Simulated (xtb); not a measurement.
# BSiH4O2 (SMILES OB(O)[SiH2]): GFN1-xTB

We compute energy and forces of BSiH4O2. 

The results are computed with xtb 6.7.1.

3 further runs of the same task are left out: 3 set aside as unsound or not needed.

## (1) The structure to begin with

BSiH4O2: 8 atoms, total charge 0, spin state doublet. As SMILES, `OB(O)[SiH2]`. The shape is that of a GFN2-xTB optimisation. This is one conformer, not always the lowest.

Bond lengths: O1–B2 1.362 Å, B2–O3 1.378 Å, B2–Si4 1.913 Å, O1–H5 0.958 Å, O3–H6 0.955 Å, Si4–H7 1.455 Å, Si4–H8 1.465 Å. Angles: O1–B2–O3 116.3°, O1–B2–Si4 117.9°, O3–B2–Si4 125.9°, B2–O1–H5 114.0°, B2–O3–H6 117.3°, B2–Si4–H7 127.3°, B2–Si4–H8 123.7°, H7–Si4–H8 109.0°.

## (2) Energy and forces at GFN1-xTB

File mol.xyz:

```xyz
8
start
O     -0.76432000     1.39923000    -0.67707000
B      0.05123000     0.50763000    -0.04824000
O      1.17865000     1.02847000     0.54818000
Si    -0.45666000    -1.33651000    -0.06636000
H     -0.45709000     2.30547000    -0.63309000
H      1.76119000     0.41592000     0.99153000
H     -1.63423000    -1.92017000    -0.68980000
H      0.32124000    -2.40003000     0.57485000
```

Launch:

```sh
$ xtb mol.xyz --json --gfn 1 --chrg 0 --uhf 1 --grad > out.txt 2> xtb.err
```

Output:

```text
* xtb version 6.7.1
[...]
          :  # basis functions                  30          :
[...]
          :  # electrons                        23          :
[...]
          :  Hamiltonian                  GFN1-xTB          :
[...]
          :  net charge                          0          :
          :  unpaired electrons                  1          :
[...]
   *** convergence criteria satisfied after 11 iterations ***
[...]
         ::                     SUMMARY                     ::
         :::::::::::::::::::::::::::::::::::::::::::::::::::::
         :: total energy             -14.814499899753 Eh    ::
         :: gradient norm              0.024089113816 Eh/a0 ::
         :: HOMO-LUMO gap              2.466022706178 eV    ::
         ::.................................................::
         :: SCC energy               -14.925425697222 Eh    ::
         :: -> electrostatic           0.085207746657 Eh    ::
         :: repulsion energy           0.113017818970 Eh    ::
         :: dispersion energy         -0.002092021501 Eh    ::
         :: halogen bond corr.         0.000000000000 Eh    ::
         :: add. restraining           0.000000000000 Eh    ::
         :: total charge               0.000000000000 e     ::
         :::::::::::::::::::::::::::::::::::::::::::::::::::::
[...]
        12        1.0000           -0.3075531              -8.3689 (HOMO)
        13                         -0.2169284              -5.9029 (LUMO)
[...]
     #   Z sym  total        # sym  WBO       # sym  WBO       # sym  WBO
 ---------------------------------------------------------------------------
     1   8 O    2.091 --     2 B    1.070     5 H    0.849     4 Si   0.117
     2   5 B    3.328 --     4 Si   1.133     1 O    1.070     3 O    1.026
     3   8 O    2.061 --     2 B    1.026     6 H    0.866     4 Si   0.111
     4  14 Si   3.220 --     2 B    1.133     8 H    0.919     7 H    0.917
                             1 O    0.117     3 O    0.111
     5   1 H    0.878 --     1 O    0.849
     6   1 H    0.891 --     3 O    0.866
     7   1 H    0.996 --     4 Si   0.917
     8   1 H    0.994 --     4 Si   0.919
 ---------------------------------------------------------------------------
[...]
          | TOTAL ENERGY              -14.814499899753 Eh   |
          | GRADIENT NORM               0.024089113816 Eh/α |
          | HOMO-LUMO GAP               2.466022706178 eV   |
           -------------------------------------------------
[...]
```

Standard error:

```text
normal termination of xtb
```

It took 0.025 s on 1 thread of Intel Xeon 6975P-C (Granite Rapids), shared host.

## (3) What came out

At GFN1-xTB:

| quantity | value |
| --- | --- |
| total energy | -14.81450 Eh |
| dipole moment | 2.02 D |
| HOMO energy (partly filled) | -8.37 eV |
| LUMO energy | -5.90 eV |
| dispersion energy | -5.49 kJ/mol |
| largest force on an atom | 0.928 eV/Å |

What this shows: Mulliken charges run from -0.58 on O3 to +0.48 on B2. The largest force is 0.93 eV/Å: the shape isn't a stationary point for this species at this level.
